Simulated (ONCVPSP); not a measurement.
# Pseudopotential generation for gold: ONCV, PBE

Aim: build the potential from the settings below, then test how well it stands in for the atom: other configurations, scattering, ghost states and the plane-wave cutoff that it needs.

Program: ONCVPSP 4.0.1. Reference atom: PBE, scalar-relativistic, spherical and spin-unpolarised. All values are calculated.

## 1. The atom and the settings

Typed settings, in words:

| Item | Value |
| --- | --- |
| element | gold (Au, Z = 79) |
| type | optimised norm-conserving Vanderbilt (ONCV) |
| frozen core | [Kr] 4d10 4f14 5s2 |
| valence charge | 17 |
| reference configuration | 5p6 5d10 6s0.5 6p0.5 |
| partial waves | 6s: rc 1.75 bohr, ncon 3, nbas 6, qcut 3.7 1/bohr, 2 projectors, debl 3.3 Ha; 5p+6p: rc 2.00 bohr, ncon 4, nbas 7, qcut 6.4 1/bohr, 3 projectors, debl 3.6 Ha; 5d: rc 1.30 bohr, ncon 3, nbas 6, qcut 6.4 1/bohr, 2 projectors, debl 2.3 Ha |
| local potential | polynomial inside 0.90 bohr (lpopt 4, dvloc0 4 Ha) |
| core correction | Teter function, fcfact 1.5, rcfact 1.45 |

The nodes and maxima of the atom's own shells, from an earlier all-electron run, set the scale for the radii.

All-electron outer shells of the reference configuration (PBE, scalar-relativistic, ld1.x):

```tsv
shell	level (eV)	outermost node (bohr)	outermost maximum (bohr)
5s	-109.54	0.48	0.84
4f	-82.28	–	0.37
5p	-60.97	0.52	0.96
5d	-8.02	0.56	1.21
6s	-6.63	1.11	2.29
6p	-1.37	1.32	3.51
```

## 2. The generation run

The input, Au.dat:

```
# ATOM AND REFERENCE CONFIGURATION
# atsym  z   nc   nv     iexc    psfile
  Au 79.00   11    4        4      upf
#
#   n    l    f
    1    0    2.00
    2    0    2.00
    2    1    6.00
    3    0    2.00
    3    1    6.00
    3    2   10.00
    4    0    2.00
    4    1    6.00
    4    2   10.00
    4    3   14.00
    5    0    2.00
    5    1    6.00
    5    2   10.00
    6    0    0.50
    6    1    0.50
#
# PSEUDOPOTENTIAL AND OPTIMIZATION
# lmax
    2
#
#   l,   rc,      ep,       ncon, nbas, qcut
    0    1.75    0.00    3    6    3.70
    1    2.00    0.00    4    7    6.40
    2    1.30    0.00    3    6    6.40
#
# LOCAL POTENTIAL
# lloc, lpopt,  rc(5),   dvloc0
    4    4    0.90    4.00
#
# VANDERBILT-KLEINMAN-BYLANDER PROJECTORs
# l, nproj, debl
    0    2    3.30
    1    3    3.60
    2    2    2.30
#
# MODEL CORE CHARGE
# icmod, fcfact, rcfact
    3    1.50    1.45
#
# LOG DERIVATIVE ANALYSIS
# epsh1, epsh2, depsh
   -4.00    5.00    0.02
#
# OUTPUT GRID
# rlmax, drl
    6.00    0.01
#
# TEST CONFIGURATIONS
# ncnf
    4
# nvcnf
#   n    l    f
    4
    5    1    6.00
    5    2   10.00
    6    0    1.00
    6    1    0.00
#
    4
    5    1    6.00
    5    2   10.00
    6    0    0.00
    6    1    0.00
#
    4
    5    1    6.00
    5    2    9.00
    6    0    0.00
    6    1    0.00
#
    4
    5    1    6.00
    5    2    9.00
    6    0    2.00
    6    1    0.00
#
```

Started as:

```sh
$ oncvpsp.x < Au.dat > Au.out
```

What the program wrote to Au.out (without the consistency checks and plot data):

```text
ONCVPSP  (Optimized Norm-Conservinng Vanderbilt PSeudopotential)
scalar-relativistic version 4.0.1

#   n    l    f        energy (Ha)
    1    0    2.00    -2.9689689E+03
    2    0    2.00    -5.2386446E+02
    2    1    6.00    -4.5280984E+02
    3    0    2.00    -1.2367732E+02
    3    1    6.00    -1.0307218E+02
    3    2   10.00    -8.1085620E+01
    4    0    2.00    -2.6877573E+01
    4    1    6.00    -2.0122665E+01
    4    2   10.00    -1.2019044E+01
    4    3   14.00    -3.0237267E+00
    5    0    2.00    -4.0256719E+00
    5    1    6.00    -2.2407093E+00
    5    2   10.00    -2.9485911E-01
    6    0    0.50    -2.4356048E-01
    6    1    0.50    -5.0352907E-02

Reference configufation results
  iterations    29
  all-electron total energy (Ha)   -1.90117767D+04

Begin loop to  construct optimized pseudo wave functions
and semi-local pseudopoentials for all angular momenta

   Wellstate for l =  0  n =  8
     eigenvalue =   3.0564
     asymptotic potential =   3.5564
     half-point radius =  3.5024

Calculating optimized projector #   1

 for l=   0

    Fraction of norm inside rc  0.124212
    Optimizing pswf for qcut=   3.70 a_B^-1,  ecut=   6.85 Ha
    Residual kinetic energy error=  3.50D-03 Ha

    Energy error per electron        Cutoff
         Ha          eV             Ha
         0.01000     0.27211        2.93
         0.00100     0.02721       24.54
         0.00010     0.00272       36.03
         0.00001     0.00027       69.71

Calculating optimized projector #   2

 for l=   0

    Fraction of norm inside rc  0.105889
    Optimizing pswf for qcut=   3.70 a_B^-1,  ecut=   6.85 Ha
    Residual kinetic energy error=  1.20D-02 Ha

    Energy error per electron        Cutoff
         Ha          eV             Ha
         0.01000     0.27211        6.98
         0.00100     0.02721       10.69
         0.00010     0.00272       23.08
         0.00001     0.00027       43.10

   Wellstate for l =  1  n =  8
     eigenvalue =   3.5496
     asymptotic potential =   4.0496
     half-point radius =  3.5809

Calculating optimized projector #   1

 for l=   1

    Fraction of norm inside rc  0.980651
    Optimizing pswf for qcut=   6.41 a_B^-1,  ecut=  20.51 Ha
    Residual kinetic energy error=  5.82D-06 Ha

    Energy error per electron        Cutoff
         Ha          eV             Ha
         0.01000     0.27211       12.37
         0.00100     0.02721       15.43
         0.00010     0.00272       17.88
         0.00001     0.00027       20.26

Calculating optimized projector #   2

 for l=   1

    Fraction of norm inside rc  0.036490
    Optimizing pswf for qcut=   6.41 a_B^-1,  ecut=  20.51 Ha
    Residual kinetic energy error=  3.32D-07 Ha

    Energy error per electron        Cutoff
         Ha          eV             Ha
         0.01000     0.27211        7.69
         0.00100     0.02721       11.51
         0.00010     0.00272       14.66
         0.00001     0.00027       17.11

Calculating optimized projector #   3

 for l=   1

    Fraction of norm inside rc  0.132781
    Optimizing pswf for qcut=   6.41 a_B^-1,  ecut=  20.51 Ha
    Residual kinetic energy error=  7.20D-05 Ha

    Energy error per electron        Cutoff
         Ha          eV             Ha
         0.01000     0.27211       11.85
         0.00100     0.02721       15.37
         0.00010     0.00272       19.04
         0.00001     0.00027       51.26

   Wellstate for l =  2  n =  6
     eigenvalue =   2.0051
     asymptotic potential =   2.5051
     half-point radius =  2.4214

Calculating optimized projector #   1

 for l=   2

    Fraction of norm inside rc  0.383076
    Optimizing pswf for qcut=   6.41 a_B^-1,  ecut=  20.53 Ha
    Residual kinetic energy error=  5.88D-04 Ha

    Energy error per electron        Cutoff
         Ha          eV             Ha
         0.01000     0.27211       15.47
         0.00100     0.02721       19.67
         0.00010     0.00272       30.41
         0.00001     0.00027       56.18

Calculating optimized projector #   2

 for l=   2

    Fraction of norm inside rc  0.163605
    Optimizing pswf for qcut=   6.41 a_B^-1,  ecut=  20.53 Ha
    Residual kinetic energy error=  1.28D-03 Ha

    Energy error per electron        Cutoff
         Ha          eV             Ha
         0.01000     0.27211       16.41
         0.00100     0.02721       20.96
         0.00010     0.00272       30.47
         0.00001     0.00027       50.62

Construct Vanderbilt / Kleinmman-Bylander projectors

B matrix Hermiticity error, ll=   0
   1   2   -2.2403E-04

  Orthonormal projector coefficients  1.1747E+01  5.3227E+00

B matrix Hermiticity error, ll=   1
   1   2    1.7215E-04
   1   3    8.8319E-04
   2   3   -1.2942E-04

  Orthonormal projector coefficients  1.0151E+01  2.5122E+00  2.1390E-01

B matrix Hermiticity error, ll=   2
   1   2    4.1584E-04

  Orthonormal projector coefficients  6.6859E+00  1.0312E+00

Model core correction analysis
  based on d2Exc/dn_idn_j

d2excae - all-electron derivatives

   -2.489130D-02   -1.547649D-02   -2.273654D-03   -5.606955D-04
   -1.547653D-02   -1.711203D-02   -1.025718D-02   -3.730547D-03
   -2.273392D-03   -1.025642D-02   -2.521936D-02   -1.731751D-02
   -5.606512D-04   -3.729814D-03   -1.731439D-02   -2.811015D-02

d2excps - pseudofunction derivatives with no core correction

   -3.580035D-02   -1.881700D-02   -2.706091D-03   -8.888677D-04
   -1.881730D-02   -1.876281D-02   -1.088594D-02   -3.815150D-03
   -2.705852D-03   -1.088515D-02   -2.528979D-02   -1.732815D-02
   -8.888617D-04   -3.814416D-03   -1.732506D-02   -2.813303D-02

rms 2nd derivative error    3.015090E-03

rmatch, rhocmatch    0.8558   15.5626

Teter function model core charge with specified parameters

d2excps - pseudofunction derivatives with core correction

   -2.884384D-02   -1.679202D-02   -2.595758D-03   -6.925790D-04
   -1.679210D-02   -1.798626D-02   -1.085498D-02   -3.768000D-03
   -2.595505D-03   -1.085419D-02   -2.528440D-02   -1.732342D-02
   -6.925403D-04   -3.767266D-03   -1.732033D-02   -2.812610D-02

rms 2nd derivative error    1.140519E-03

Pseudoatom total energy -102.736805

Diagnostic tests using Vanderbilt-Kleinman-Bylander pseudopotentials
  1 or more projectors used as specified by nproj input data

   l    rcore       rmatch      e in        delta e   norm test  slope test

   0   1.7543350   1.8076004  -0.2435605  -0.0000414   0.9999135   1.0002276
run_diag: lschvkbbe ERROR   2   1   0  60  3.05643952E+00  2.70079557E+00
   0   1.7543350   1.8076004   3.0564395  -0.3556440   0.1598473   0.2364019

   1   2.0010968   2.0618544  -2.2407093   0.0000030   1.0002282   1.0002170
   1   2.0010968   2.0618544  -0.0503529   0.0000013   1.0000305   1.0000234
   1   2.0010968   2.0618544   3.5496471   0.0000126   1.0003828   1.0003828

   2   1.3008089   1.3403042  -0.2948591   0.0000209   1.0001173   1.0002092
   2   1.3008089   1.3403042   2.0051409   0.0000577   1.0004603   1.0004603

 Testing for bound ghosts
   n   l    E NL Schr. Eq   E Basis Diag.   E Cutoff

       0                       -3.454765     60.05  WARNING - GHOST(-)
   1   0       -0.243602       -0.218845     60.05

   2   1       -2.240706       -2.240681     76.33
   3   1       -0.050352        0.013950     76.33

   3   2       -0.294838       -0.278617    108.22

 Testing for highly-localized positive-energy ghosts
       l    <radius>/rc     E Basis Diag.   E Cutoff

       0        0.589919        6.627608     60.05  WARNING - GHOST(+)

Test configuration 0

   n   l     f        eae           eps        diff
   1   0  2.0000-2968.96885409
   2   0  2.0000 -523.86445984
   2   1  6.0000 -452.80984024
   3   0  2.0000 -123.67731741
   3   1  6.0000 -103.07218478
   3   2 10.0000  -81.08561964
   4   0  2.0000  -26.87757288
   4   1  6.0000  -20.12266466
   4   2 10.0000  -12.01904396
   4   3 14.0000   -3.02372674
   5   0  2.0000   -4.02567190
   5   1  6.0000   -2.24070926   -2.24070628    2.98D-06
   5   2 10.0000   -0.29485911   -0.29483818    2.09D-05
   6   0  0.5000   -0.24356048   -0.24360191   -4.14D-05
   6   1  0.5000   -0.05035291   -0.05035158    1.33D-06

    Total energies and differences
      AE_ref= -1.90117767D+04  AE_tst= -1.90117767D+04  dif=  0.00D+00
      PS_ref= -1.02736805D+02  PS_tst= -1.02736805D+02  dif=  1.42D-13
      PSP excitation error= -1.42D-13

Test configuration 1

   n   l     f        eae           eps        diff
   1   0  2.0000-2968.92589778
   2   0  2.0000 -523.82239757
   2   1  6.0000 -452.76777819
   3   0  2.0000 -123.63495332
   3   1  6.0000 -103.02982059
   3   2 10.0000  -81.04334170
   4   0  2.0000  -26.83501075
   4   1  6.0000  -20.08010982
   4   2 10.0000  -11.97652401
   4   3 14.0000   -2.98117312
   5   0  2.0000   -3.98249004
   5   1  6.0000   -2.19696170   -2.19815657   -1.19D-03
   5   2 10.0000   -0.25273410   -0.25285531   -1.21D-04
   6   0  1.0000   -0.21176012   -0.21156629    1.94D-04

    Total energies and differences
      AE_ref= -1.90117767D+04  AE_tst= -1.90118705D+04  dif= -9.38D-02
      PS_ref= -1.02736805D+02  PS_tst= -1.02830615D+02  dif= -9.38D-02
      PSP excitation error= -4.66D-06

Test configuration 2

   n   l     f        eae           eps        diff
   1   0  2.0000-2969.23845579
   2   0  2.0000 -524.13205489
   2   1  6.0000 -453.07748944
   3   0  2.0000 -123.94533868
   3   1  6.0000 -103.34021348
   3   2 10.0000  -81.35347159
   4   0  2.0000  -27.14592613
   4   1  6.0000  -20.39101133
   4   2 10.0000  -12.28732625
   4   3 14.0000   -3.29206627
   5   0  2.0000   -4.29519845
   5   1  6.0000   -2.51159431   -2.51039386    1.20D-03
   5   2 10.0000   -0.56330305   -0.56310950    1.94D-04

    Total energies and differences
      AE_ref= -1.90117767D+04  AE_tst= -1.90115247D+04  dif=  2.52D-01
      PS_ref= -1.02736805D+02  PS_tst= -1.02484642D+02  dif=  2.52D-01
      PSP excitation error= -2.09D-04

Test configuration 3

psatom: WARNING lschvkbb convergence error n,l,iter=   3   1   4
ea(ii),et,emin,emax -5.473494E-02 -6.020844E-02 -6.020844E-02 -6.020844E-02
run_config: WARNING for fully non-local PS atom, stg. 1
 WARNING no output for configuration 4

Test configuration 4

   n   l     f        eae           eps        diff
   1   0  2.0000-2969.03513979
   2   0  2.0000 -523.93611474
   2   1  6.0000 -452.88139044
   3   0  2.0000 -123.74750593
   3   1  6.0000 -103.14235929
   3   2 10.0000  -81.15630012
   4   0  2.0000  -26.94680626
   4   1  6.0000  -20.19192958
   4   2 10.0000  -12.08849964
   4   3 14.0000   -3.09291923
   5   0  2.0000   -4.08990304
   5   1  6.0000   -2.29800824   -2.30311650   -5.11D-03
   5   2  9.0000   -0.32888943   -0.33014671   -1.26D-03
   6   0  2.0000   -0.24486425   -0.24400776    8.56D-04

    Total energies and differences
      AE_ref= -1.90117767D+04  AE_tst= -1.90118083D+04  dif= -3.16D-02
      PS_ref= -1.02736805D+02  PS_tst= -1.02767407D+02  dif= -3.06D-02
      PSP excitation error= -1.00D-03
```

Wall time 4.8 s (1 thread, shared host).

All-electron and pseudo partial waves u(r) = r·R(r), from the program's wave files:

```csv
r (bohr),5p AE,5p PS
0.100,0.2781,0.0322
0.200,0.0812,0.1243
0.300,-0.5464,0.2640
0.400,-0.5151,0.4333
0.500,-0.0773,0.6110
0.600,0.4150,0.7766
0.700,0.7946,0.9126
0.800,1.0250,1.0070
0.900,1.1244,1.0544
1.000,1.1283,1.0553
1.100,1.0705,1.0157
1.200,0.9782,0.9449
1.300,0.8705,0.8541
1.400,0.7600,0.7536
1.500,0.6542,0.6524
1.600,0.5571,0.5568
1.700,0.4704,0.4704
1.800,0.3946,0.3946
1.900,0.3293,0.3293
2.000,0.2737,0.2736
2.100,0.2267,0.2266
2.200,0.1872,0.1872
2.300,0.1543,0.1543
2.400,0.1269,0.1269
2.500,0.1042,0.1042
2.600,0.0854,0.0854
```

Densities times 4π (e/bohr³); a dash where the program caps the true core:

```csv
r (bohr),pseudo valence,true core,model core
0.100,0.6361,–,22.87
0.300,5.097,–,19.39
0.500,11.24,–,13.86
0.700,15.15,50.02,8.25
0.900,14.71,11.5,4.006
1.100,11.08,3.185,1.529
1.300,6.975,0.9294,0.4284
1.500,4.043,0.2718,0.07579
1.700,2.32,0.07908,0.005152
1.900,1.361,0.02296,7.599e-05
2.100,0.8224,0.006667,0.0004751
2.300,0.5113,0.001944,0.0001133
2.500,0.3262,0.000569,6.309e-07
```

## 3. The configuration tests of the same run

1 test gave no usable energy difference (5p6 5d9 6s0 6p0).

The tests as a table, with energies relative to 5p6 5d10 6s0.5 6p0.5.

| valence configuration | charge | ΔE all-electron (eV) | error AE − PS (meV) |
| --- | --- | --- | --- |
| 5p6 5d10 6s1 6p0 | 0 | -2.553 | -0.1 |
| 5p6 5d10 6s0 6p0 | +1 | 6.856 | -5.7 |
| 5p6 5d9 6s2 6p0 | 0 | -0.860 | -27 |

## 4. Does it scatter like the atom?

Taken from the files of the generation run. The phase is arctan(r·R′/R) of the radial function R, unwrapped, with energies in Ha. A pole is an energy at which the radial function vanishes at the test radius. The pseudo phase is shifted by a multiple of π to meet the all-electron one at the reference energy. Levels narrower than the energy grid can be missing from the poles. The last column is the largest difference on the grid between −0.5 and +0.5 Ha.

```tsv
channel	radius (bohr)	reference (Ha)	poles AE	poles PS	window around the reference with phases within 0.05 rad (Ha)	largest difference near zero (rad)
s	1.78	-0.24	-3.88, 4.47	-3.34, 4.45	above -3.0	0.001
p	2.03	-0.05	-2.10, 3.95	-2.10, 3.95	the whole range	0.000
d	1.32	-0.29	3.56	3.56	the whole range	0.000
```

Phases (rad) along the scan:

```csv
E (Ha),s AE,s PS,p AE,p PS
-3.98,-1.465,1.109,1.318,1.318
-3.50,-1.725,-1.210,1.278,1.278
-3.02,-1.805,-1.748,1.195,1.195
-2.54,-1.867,-1.848,0.704,0.704
-2.06,-1.935,-1.927,-1.608,-1.608
-1.58,-2.028,-2.024,-1.793,-1.793
-1.10,-2.173,-2.172,-1.899,-1.899
-0.62,-2.439,-2.439,-2.031,-2.031
-0.14,-2.958,-2.958,-2.271,-2.271
0.34,-3.650,-3.650,-2.834,-2.834
0.82,-4.099,-4.099,-3.730,-3.730
1.30,-4.327,-4.327,-4.219,-4.219
1.78,-4.454,-4.454,-4.428,-4.428
2.26,-4.534,-4.534,-4.537,-4.537
2.74,-4.590,-4.590,-4.606,-4.606
3.22,-4.633,-4.633,-4.655,-4.655
3.70,-4.667,-4.667,-4.694,-4.694
4.18,-4.696,-4.697,-4.728,-4.728
4.66,-4.723,-4.724,-4.762,-4.762
```

## 5. Plane-wave cutoff and ghosts

From the same output: the cutoffs (Ha) at which the residual kinetic energy of the hardest occupied pseudo-wave falls to 1 and 0.1 mHa per electron are 25 Ha and 36 Ha.

The program's own ghost test: GHOST(-) flagged for s at -94.0 eV; GHOST(+) flagged for s at 180.3 eV.

Cutoff (Ha) at which the first wave of each channel reaches a given error (Ha per electron):

```csv
error,s,p,d
1.0e-02,2.9,12.4,15.5
3.2e-03,7.3,13.9,17.7
1.0e-03,24.5,15.4,19.7
3.2e-04,32.2,16.6,21.8
1.0e-04,36.0,17.9,30.4
3.2e-05,48.1,19.1,37.7
1.0e-05,69.7,20.3,56.2
```

## 6. Outcome

| quantity | value |
| --- | --- |
| cutoffs for 1 and 0.1 mHa per electron, occupied waves | 25 Ha and 36 Ha |
| bound ghosts | s at -94.01 eV |
| GHOST(+) flags | s at 180 eV |
| largest test error (AE − PS) | -27 meV, for 5p6 5d9 6s2 6p0 (1 test unsolved) |
| largest phase difference near zero energy, channels read | 0.001 rad |
| rms error of d²Exc/dn², without and with the model core | 3.02 and 1.14 mHa |

It has a bound ghost (s), a state that the atom doesn't have, and that rules the file out. By total energies transferability is fair where solved: the largest error is 27 meV on 0.9 eV, for 5p6 5d9 6s2 6p0. Of the tests 1 gave no usable energy difference, which is a warning in itself. The potential is of middling hardness: the looser tolerance needs 25 Ha. At the looser tolerance the 6s wave is the slowest; 5d needs 20 Ha. Near zero energy the phases of the channels with partial waves agree within 0.001 rad. The program also flags highly localised states, GHOST(+) (s). All of this concerns the isolated atom, not yet a solid.
